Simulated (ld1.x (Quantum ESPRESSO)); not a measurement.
**A TM potential for As, from input to tests**

Do these settings give a usable potential? It is generated, then checked for transferability, scattering, ghosts and hardness.

Program: ld1.x (Quantum ESPRESSO) 7.5. Reference atom: LDA (PZ), scalar-relativistic, spherical and spin-unpolarised. All values are calculated.

## Step 1: Starting point

Typed settings, in words:

- element: arsenic (As, Z = 33)
- type: norm-conserving Troullier–Martins (Kleinman–Bylander form)
- frozen core: [Ar] 3d10
- valence charge: 5
- reference configuration: 4s2 4p2.5 (charge +0.5)
- partial waves: 4p (bound): rc 1.95 bohr; 4d channel at 0.2 Ry: rc 2.00 bohr; 4s (bound): rc 1.15 bohr
- local potential: the s channel
- core correction: not asked for

## Step 2: The generation run

File As.in:

```
 &input
   title='As', zed=33., rel=1, dft='PZ', iswitch=3,
   config='[Ar] 3d10 4s2 4p2.5 4d-2',
   nld=3, rlderiv=2.20, eminld=-3.0, emaxld=5.0, deld=0.02
 /
 &inputp
   pseudotype=2, tm=.true., lloc=0,
   nlcc=.false.,
   file_pseudopw='As.UPF', file_wfcaegen='ae.wfc', file_wfcncgen='nc.wfc', file_beta='beta', file_chi='chi'
 /
3
4P  2  1   2.50   0.00  1.95  1.95  0.0
4D  3  2  -2.00   0.20  2.00  2.00  0.0
4S  1  0   2.00   0.00  1.15  1.15  0.0
 &test
   configts(1)='4s2 4p2.5'
 /
```

Started as:

```console
$ ld1.x < As.in > As.out
```

Output in As.out (without the banner and most projector matrices):

```text
     Program LD1 v.7.5
     --------------------------- All-electron run ----------------------------

     As
     scalar relativistic calculation

     atomic number is 33.00
     dft =PZ   lsd =0 sic =0 latt =0  beta=0.20 tr2=1.0E-14
     Exchange-correlation= PZ
                           (   1   1   0   0   0   0   0)
     mesh =1209 r(mesh) =  99.83237 a.u. xmin = -7.00 dx = 0.01250
     1 Ry =  13.60569312 eV, c = 137.03599908

     n l     nl                  e(Ry)          e(Ha)          e(eV)
     1 0     1S 1( 2.00)      -860.1901      -430.0950    -11703.4819
     2 0     2S 1( 2.00)      -109.4393       -54.7197     -1488.9981
     2 1     2P 1( 6.00)       -96.1098       -48.0549     -1307.6400
     3 0     3S 1( 2.00)       -14.2692        -7.1346      -194.1425
     3 1     3P 1( 6.00)       -10.1470        -5.0735      -138.0574
     3 2     3D 1(10.00)        -3.3463        -1.6732       -45.5291
     4 0     4S 1( 2.00)        -1.3940        -0.6970       -18.9668
     4 1     4P 1( 2.50)        -0.6811        -0.3406        -9.2673

     final scf error:  2.2E-15 reached in  26 iterations

     Etot =   -4515.234160 Ry,   -2257.617080 Ha,  -61432.890360 eV

     Ekin =    4600.536694 Ry,    2300.268347 Ha,   62593.490464 eV
     Encl =  -10879.161761 Ry,   -5439.580881 Ha, -148018.536361 eV
     Eh   =    1924.146402 Ry,     962.073201 Ha,   26179.345467 eV
     Exc  =    -160.755495 Ry,     -80.377747 Ha,   -2187.189931 eV

     normalization and overlap integrals

     s(1S/1S) =  1.000000  <r> =   0.0456  <r2> =    0.0028  r(max) =   0.0299
     s(2S/2S) =  1.000000  <r> =   0.2031  <r2> =    0.0486  r(max) =   0.1701
     s(2P/2P) =  1.000000  <r> =   0.1774  <r2> =    0.0385  r(max) =   0.1358
     s(3S/3S) =  1.000000  <r> =   0.5995  <r2> =    0.4144  r(max) =   0.5239
     s(3P/3P) =  1.000000  <r> =   0.6180  <r2> =    0.4491  r(max) =   0.5239
     s(3D/3D) =  1.000000  <r> =   0.6784  <r2> =    0.5825  r(max) =   0.4740
     s(4S/4S) =  1.000000  <r> =   1.9012  <r2> =    4.1536  r(max) =   1.5936
     s(4P/4P) =  1.000000  <r> =   2.4104  <r2> =    6.8035  r(max) =   1.9222

     ------------------------ End of All-electron run ------------------------

     --------------------- Generating NC pseudopotential ---------------------

      Generating local pot.: lloc=0, matching radius rcloc =   1.1500

      Wfc   4P  rcut= 1.971  Using Troullier-Martins method

      Wfc   4D  rcut= 2.021  Using Troullier-Martins method

     ------------------- End of pseudopotential generation -------------------

     [... the all-electron block is printed once more ...]


     Computing logarithmic derivative in   2.19189
     Computing logarithmic derivative in   2.19189
     Computing the partial wave expansion
       no projector for channel:   0
     R is outside the sphere for l=    1 j= 0.00
     R is outside the sphere for l=    2 j= 0.00

     ---------------------- Testing the pseudopotential ----------------------

     As
     scalar relativistic calculation

     atomic number is 33.00   valence charge is  5.00
     dft =PZ   lsd =0 sic =0 latt =0  beta=0.20 tr2=1.0E-14
     mesh =1209 r(mesh) =  99.83237 xmin = -7.00 dx = 0.01250

     n l     nl             e AE (Ry)        e PS (Ry)    De AE-PS (Ry)
     1 0     4S   1( 2.00)       -1.39404       -1.39402       -0.00002
     2 1     4P   1( 2.50)       -0.68113       -0.68114        0.00000

     eps = 1.6E-15  iter = 12

     Etot =   -4515.234160 Ry,   -2257.617080 Ha,  -61432.890360 eV
     Etotps =   -12.112668 Ry,      -6.056334 Ha,    -164.801238 eV

     Ekin =       4.393819 Ry,       2.196909 Ha,      59.780952 eV
     Encl =     -22.198702 Ry,     -11.099351 Ha,    -302.028727 eV
     Ehrt =       8.389925 Ry,       4.194963 Ha,     114.150746 eV
     Ecxc =      -2.527599 Ry,      -1.263800 Ha,     -34.389743 eV
     Epseu=      -0.170110 Ry,      -0.085055 Ha,      -2.314467 eV

     ---------------------- End of pseudopotential test ----------------------
```

Wall time 1.1 s (1 thread, shared host). (Generation and the later configuration tests together.)

All-electron and pseudo partial waves u(r) = r·R(r), from the program's wave files:

```
r (bohr)    4p AE   4p PS    4s AE   4s PS
   0.100   0.1817  0.0037   0.1861  0.1115
   0.200   0.0380  0.0147   0.1303  0.1987
   0.300  -0.1780  0.0330  -0.1861  0.2455
   0.400  -0.2891  0.0586  -0.3683  0.2529
   0.500  -0.2872  0.0914  -0.3668  0.2386
   0.600  -0.2111  0.1313  -0.2438  0.2253
   0.700  -0.0974  0.1779  -0.0648  0.2308
   0.800   0.0291  0.2307   0.1259  0.2682
   0.900   0.1535  0.2885   0.3033  0.3465
   1.000   0.2678  0.3498   0.4554  0.4603
   1.100   0.3682  0.4123   0.5781  0.5781
   1.200   0.4534  0.4735   0.6713  0.6713
   1.300   0.5235  0.5304   0.7377  0.7377
   1.400   0.5794  0.5805   0.7806  0.7806
   1.500   0.6224  0.6218   0.8037  0.8037
   1.600   0.6539  0.6533   0.8104  0.8104
   1.700   0.6752  0.6750   0.8041  0.8041
   1.800   0.6879  0.6879   0.7875  0.7875
   1.900   0.6931  0.6931   0.7631  0.7631
   2.000   0.6921  0.6921   0.7330  0.7330
   2.100   0.6858  0.6858   0.6990  0.6990
   2.200   0.6753  0.6753   0.6624  0.6624
   2.300   0.6612  0.6612   0.6243  0.6243
   2.400   0.6444  0.6444   0.5857  0.5857
   2.500   0.6254  0.6254   0.5472  0.5472
   2.600   0.6048  0.6048   0.5095  0.5095
```

## Step 3: Configuration tests

File As.test.in:

```
 &input
   title='As', zed=33., rel=1, dft='PZ', iswitch=2,
   config='[Ar] 3d10 4s2 4p2.5 4d-2'
 /
 &test
   file_pseudo='As.UPF', nconf=10,
   configts(1)='4s2 4p2.5',
   configts(2)='4s2 4p3',
   configts(3)='4s2 4p2',
   configts(4)='4s2 4p1',
   configts(5)='4s2 4p3.3',
   configts(6)='4s1 4p3',
   configts(7)='4s1 4p4',
   configts(8)='4s0 4p5',
   configts(9)='4s2 4p2.5', lsdts(9)=1,
   configts(10)='4s2 4p3', lsdts(10)=1
 /
```

Started as:

```console
$ ld1.x < As.test.in > As.test.out
```

As.test.out, the pseudopotential blocks:

```text
     ---------------------- Testing the pseudopotential ----------------------

     As
     scalar relativistic calculation

     atomic number is 33.00   valence charge is  5.00
     dft =PZ   lsd =0 sic =0 latt =0  beta=0.20 tr2=1.0E-14
     mesh =1209 r(mesh) =  99.83237 xmin = -7.00 dx = 0.01250

     n l     nl             e AE (Ry)        e PS (Ry)    De AE-PS (Ry)
     1 0     4S   1( 2.00)       -1.39404       -1.39402       -0.00002
     2 1     4P   1( 2.50)       -0.68113       -0.68114        0.00000

     eps = 1.6E-15  iter = 12

     Etot =   -4515.234160 Ry,   -2257.617080 Ha,  -61432.890360 eV
     Etotps =   -12.112668 Ry,      -6.056334 Ha,    -164.801238 eV

     Ekin =       4.393819 Ry,       2.196909 Ha,      59.780952 eV
     Encl =     -22.198702 Ry,     -11.099351 Ha,    -302.028727 eV
     Ehrt =       8.389925 Ry,       4.194963 Ha,     114.150746 eV
     Ecxc =      -2.527599 Ry,      -1.263800 Ha,     -34.389743 eV
     Epseu=      -0.170110 Ry,      -0.085055 Ha,      -2.314467 eV

     ---------------------- End of pseudopotential test ----------------------

     ---------------------- Testing the pseudopotential ----------------------

     As
     [...]
     n l     nl             e AE (Ry)        e PS (Ry)    De AE-PS (Ry)
     1 0     4S   1( 2.00)       -1.08063       -1.08050       -0.00013
     2 1     4P   1( 3.00)       -0.39303       -0.39307        0.00003

     eps = 9.6E-15  iter = 13

     Etot =   -4515.501452 Ry,   -2257.750726 Ha,  -61436.527055 eV
     Etotps =   -12.380020 Ry,      -6.190010 Ha,    -168.438749 eV
     dEtot_ae =      -0.267292 Ry
     dEtot_ps =      -0.267352 Ry,   Delta E=       0.000060 Ry

     [...]
     ---------------------- End of pseudopotential test ----------------------

     ---------------------- Testing the pseudopotential ----------------------

     As
     [...]
     n l     nl             e AE (Ry)        e PS (Ry)    De AE-PS (Ry)
     1 0     4S   1( 2.00)       -1.73510       -1.73485       -0.00025
     2 1     4P   1( 2.00)       -0.99552       -0.99512       -0.00039

     eps = 6.2E-16  iter = 12

     Etot =   -4514.816057 Ry,   -2257.408029 Ha,  -61427.201784 eV
     Etotps =   -11.694576 Ry,      -5.847288 Ha,    -159.112810 eV
     dEtot_ae =       0.418103 Ry
     dEtot_ps =       0.418092 Ry,   Delta E=       0.000011 Ry

     [...]
     ---------------------- End of pseudopotential test ----------------------

     ---------------------- Testing the pseudopotential ----------------------

     As
     [...]
     n l     nl             e AE (Ry)        e PS (Ry)    De AE-PS (Ry)
     1 0     4S   1( 2.00)       -2.48256       -2.47921       -0.00335
     2 1     4P   1( 1.00)       -1.68735       -1.68335       -0.00400

     eps = 2.3E-16  iter = 12

     Etot =   -4513.481142 Ry,   -2256.740571 Ha,  -61409.039328 eV
     Etotps =   -10.361211 Ry,      -5.180606 Ha,    -140.971460 eV
     dEtot_ae =       1.753019 Ry
     dEtot_ps =       1.751456 Ry,   Delta E=       0.001562 Ry

     [...]
     ---------------------- End of pseudopotential test ----------------------

     ---------------------- Testing the pseudopotential ----------------------

     As
     [...]
     n l     nl             e AE (Ry)        e PS (Ry)    De AE-PS (Ry)
     1 0     4S   1( 2.00)       -0.90892       -0.90867       -0.00025
     2 1     4P   1( 3.30)       -0.23542       -0.23540       -0.00001

     eps = 2.9E-15  iter = 19

     Etot =   -4515.595388 Ry,   -2257.797694 Ha,  -61437.805118 eV
     Etotps =   -12.473971 Ry,      -6.236985 Ha,    -169.717020 eV
     dEtot_ae =      -0.361228 Ry
     dEtot_ps =      -0.361303 Ry,   Delta E=       0.000075 Ry

     [...]
     ---------------------- End of pseudopotential test ----------------------

     ---------------------- Testing the pseudopotential ----------------------

     As
     [...]
     n l     nl             e AE (Ry)        e PS (Ry)    De AE-PS (Ry)
     1 0     4S   1( 1.00)       -1.80200       -1.80055       -0.00145
     2 1     4P   1( 3.00)       -1.04788       -1.04799        0.00011

     eps = 9.1E-15  iter = 16

     Etot =   -4514.069179 Ry,   -2257.034589 Ha,  -61417.039983 eV
     Etotps =   -10.948229 Ry,      -5.474115 Ha,    -148.958245 eV
     dEtot_ae =       1.164981 Ry
     dEtot_ps =       1.164439 Ry,   Delta E=       0.000543 Ry

     [...]
     ---------------------- End of pseudopotential test ----------------------

     ---------------------- Testing the pseudopotential ----------------------

     As
     [...]
     n l     nl             e AE (Ry)        e PS (Ry)    De AE-PS (Ry)
     1 0     4S   1( 1.00)       -1.14564       -1.14397       -0.00167
     2 1     4P   1( 4.00)       -0.43953       -0.43989        0.00036

     eps = 2.4E-15  iter = 21

     Etot =   -4514.804494 Ry,   -2257.402247 Ha,  -61427.044451 eV
     Etotps =   -11.683990 Ry,      -5.841995 Ha,    -158.968787 eV
     dEtot_ae =       0.429666 Ry
     dEtot_ps =       0.428677 Ry,   Delta E=       0.000989 Ry

     [...]
     ---------------------- End of pseudopotential test ----------------------

     ---------------------- Testing the pseudopotential ----------------------

     As
     [...]
     n l     nl             e AE (Ry)        e PS (Ry)    De AE-PS (Ry)
     1 0     4S   1( 0.00)       -1.20546       -1.19723       -0.00824  !
     2 1     4P   1( 5.00)       -0.48248       -0.48309        0.00061

     eps = 6.7E-18  iter =  9

     Etot =   -4514.089864 Ry,   -2257.044932 Ha,  -61417.321426 eV
     Etotps =   -10.973654 Ry,      -5.486827 Ha,    -149.304166 eV
     dEtot_ae =       1.144296 Ry
     dEtot_ps =       1.139014 Ry,   Delta E=       0.005282 Ry

     [...]
     ---------------------- End of pseudopotential test ----------------------

     ---------------------- Testing the pseudopotential ----------------------

     As
     [...]
     n l     nl             e AE (Ry)        e PS (Ry)    De AE-PS (Ry)
     1 0     4S   1( 1.00)       -1.43915       -1.44770        0.00854  !
     2 1     4P   1( 2.50)       -0.72546       -0.72984        0.00438
     1 0     4S   2( 1.00)       -1.31148       -1.28824       -0.02324  !
     2 1     4P   2( 0.00)       -0.60069       -0.58658       -0.01411  !

     eps = 8.1E-15  iter = 15

     Etot =   -4515.309512 Ry,   -2257.654756 Ha,  -61433.915574 eV
     Etotps =   -12.199370 Ry,      -6.099685 Ha,    -165.980884 eV
     dEtot_ae =      -0.075352 Ry
     dEtot_ps =      -0.086702 Ry,   Delta E=       0.011351 Ry

     [...]
     ---------------------- End of pseudopotential test ----------------------

     ---------------------- Testing the pseudopotential ----------------------

     As
     [...]
     n l     nl             e AE (Ry)        e PS (Ry)    De AE-PS (Ry)
     1 0     4S   1( 1.00)       -1.12438       -1.13204        0.00765  !
     2 1     4P   1( 3.00)       -0.43605       -0.43930        0.00325
     1 0     4S   2( 1.00)       -0.98387       -0.95782       -0.02605  !
     2 1     4P   2( 0.00)       -0.30100       -0.28657       -0.01443  !

     eps = 6.7E-15  iter = 18

     Etot =   -4515.598786 Ry,   -2257.799393 Ha,  -61437.851342 eV
     Etotps =   -12.490614 Ry,      -6.245307 Ha,    -169.943467 eV
     dEtot_ae =      -0.364625 Ry
     dEtot_ps =      -0.377947 Ry,   Delta E=       0.013321 Ry

     [...]
     ---------------------- End of pseudopotential test ----------------------
```

Excitation and ionisation energies from 4s2 4p2.5, with the error of the potential. Spin-polarised rows fill open shells by Hund's rule and count from the unpolarised reference.

```csv
valence configuration,charge,ΔE all-electron (eV),error AE − PS (meV)
4s2 4p3,0,-3.637,+0.8
4s2 4p2,+1,5.689,+0.1
4s2 4p1,+2,23.851,+21
4s2 4p3.3,-0.3,-4.915,+1.0
4s1 4p3,+1,15.850,+7.4
4s1 4p4,0,5.846,+13
4s0 4p5,0,15.569,+72
4s2 4p2.5 (spin-polarised),+0.5,-1.025,+154
4s2 4p3 (spin-polarised),0,-4.961,+181
```

## Step 4: Does it scatter like the atom?

Taken from the files of the generation run. The phase is arctan(r·u′/u) with u = r·R, unwrapped, with energies in Ry. A pole is an energy at which the radial function vanishes at the test radius. The pseudo phase is shifted by a multiple of π to meet the all-electron one at the reference energy. Levels narrower than the energy grid can be missing from the poles. The last column is the largest difference on the grid between −1 and +1 Ry.

| channel | radius (bohr) | reference (Ry) | poles AE | poles PS | window around the reference with phases within 0.05 rad (Ry) | largest difference near zero (rad) |
| --- | --- | --- | --- | --- | --- | --- |
| s | 2.19 | -1.39 | 0.25 | 0.14, 3.12 | below 1.0 | 0.037 |
| p | 2.19 | -0.68 | 1.66 | 1.82 | below 3.7 | 0.010 |
| d | 2.19 | 0.20 | 4.13 | 4.13 | the whole range | 0.009 |

Phases (rad) along the scan:

```
E (Ry)    s AE    s PS    d AE    d PS
 -3.00   1.089   1.085   1.354   1.310
 -2.52   0.904   0.899   1.307   1.288
 -2.04   0.422   0.415   1.271   1.260
 -1.56  -0.607  -0.608   1.230   1.223
 -1.08  -1.190  -1.192   1.175   1.170
 -0.60  -1.408  -1.413   1.093   1.091
 -0.12  -1.516  -1.527   0.957   0.957
  0.36  -1.585  -1.604   0.694   0.694
  0.84  -1.636  -1.673   0.136   0.127
  1.32  -1.680  -1.761  -0.625  -0.646
  1.80  -1.722  -1.972  -1.073  -1.091
  2.28  -1.768  -3.921  -1.286  -1.299
  2.76  -1.823  -4.612  -1.403  -1.413
  3.24  -1.895  -4.735  -1.479  -1.485
  3.72  -2.002  -4.801  -1.533  -1.536
  4.20  -2.187  -4.854  -1.576  -1.576
  4.68  -2.557  -4.908  -1.614  -1.610
```

## Step 5: Cutoff and ghost test in a Bessel basis

This step uses the generator's waves and projectors in a separate script. Basis: spherical Bessel functions vanishing at 20 bohr, q² up to the cutoff; potential fixed at the reference.

All-electron valence levels (Ry): 4p -0.6811, 4s -1.3940. The lowest levels of each channel (Ry) by cutoff; the last column sums, over occupied levels, occupation times the distance from the level at 400 Ry. A positive value at high cutoff is not a bound level.

```
cutoff (Ry)      p #1     p #2       d #1     s #1    f #1  Σ f·Δε (mRy)
          8   -0.6823  -0.0832    -0.0781  -1.1683  0.0365         454.2
         18   -0.6843  -0.0962   -15.6658  -1.2524  0.0365         291.1
         35   -2.7341  -0.6809   -84.0284  -1.3061  0.0365         176.4
         55   -5.4184  -0.6811   -93.0045  -1.3838  0.0365          20.4
         70   -8.7292  -0.6811   -96.5090  -1.3904  0.0365           7.3
         80   -9.6323  -0.6811   -99.4201  -1.3904  0.0365           7.2
        120  -10.2406  -0.6811  -106.4698  -1.3918  0.0365           4.5
        200  -10.7428  -0.6811  -107.9304  -1.3933  0.0365           1.4
        260  -10.8509  -0.6811  -108.1826  -1.3937  0.0365           0.5
        350  -10.9185  -0.6811  -108.3274  -1.3939  0.0365           0.1
        400  -10.9220  -0.6811  -108.3911  -1.3940  0.0365           0.0
```

The sum stays within 10 mRy from 70 Ry and within 1 mRy from 260 Ry. The sum leaves out empty levels, which can need more. Ghost test: ghost states, bound below the all-electron valence or empty levels of the same l: d at -1474.7 eV, p at -148.6 eV.

## Step 6: Results

| quantity | value |
| --- | --- |
| cutoffs for 10 and 1 mRy, occupied levels | 70 Ry and 260 Ry |
| bound ghosts | d at -1474.74 eV, p at -148.60 eV |
| largest test error (AE − PS), unpolarised tests | +72 meV, for 4s0 4p5 |
| largest phase difference near zero energy, channels read | 0.037 rad |

What this shows: A bound ghost (d, p) makes it unfit for use: electrons can fall into a state that the atom doesn't have. The worst unpolarised test, 4s0 4p5, is off by 72 meV on 15.6 eV; by total energies transferability rates as fair. It counts as of middling hardness, with 70 Ry needed at the looser tolerance. The tighter tolerance needs 260 Ry, and converged work needs a cutoff nearer that. The slowest occupied level is 4s: taken alone it needs 180 Ry to come within 1 mRy, against 25 Ry for 4p. Of the channels read, s scatters worst near zero energy, by up to 0.04 rad.
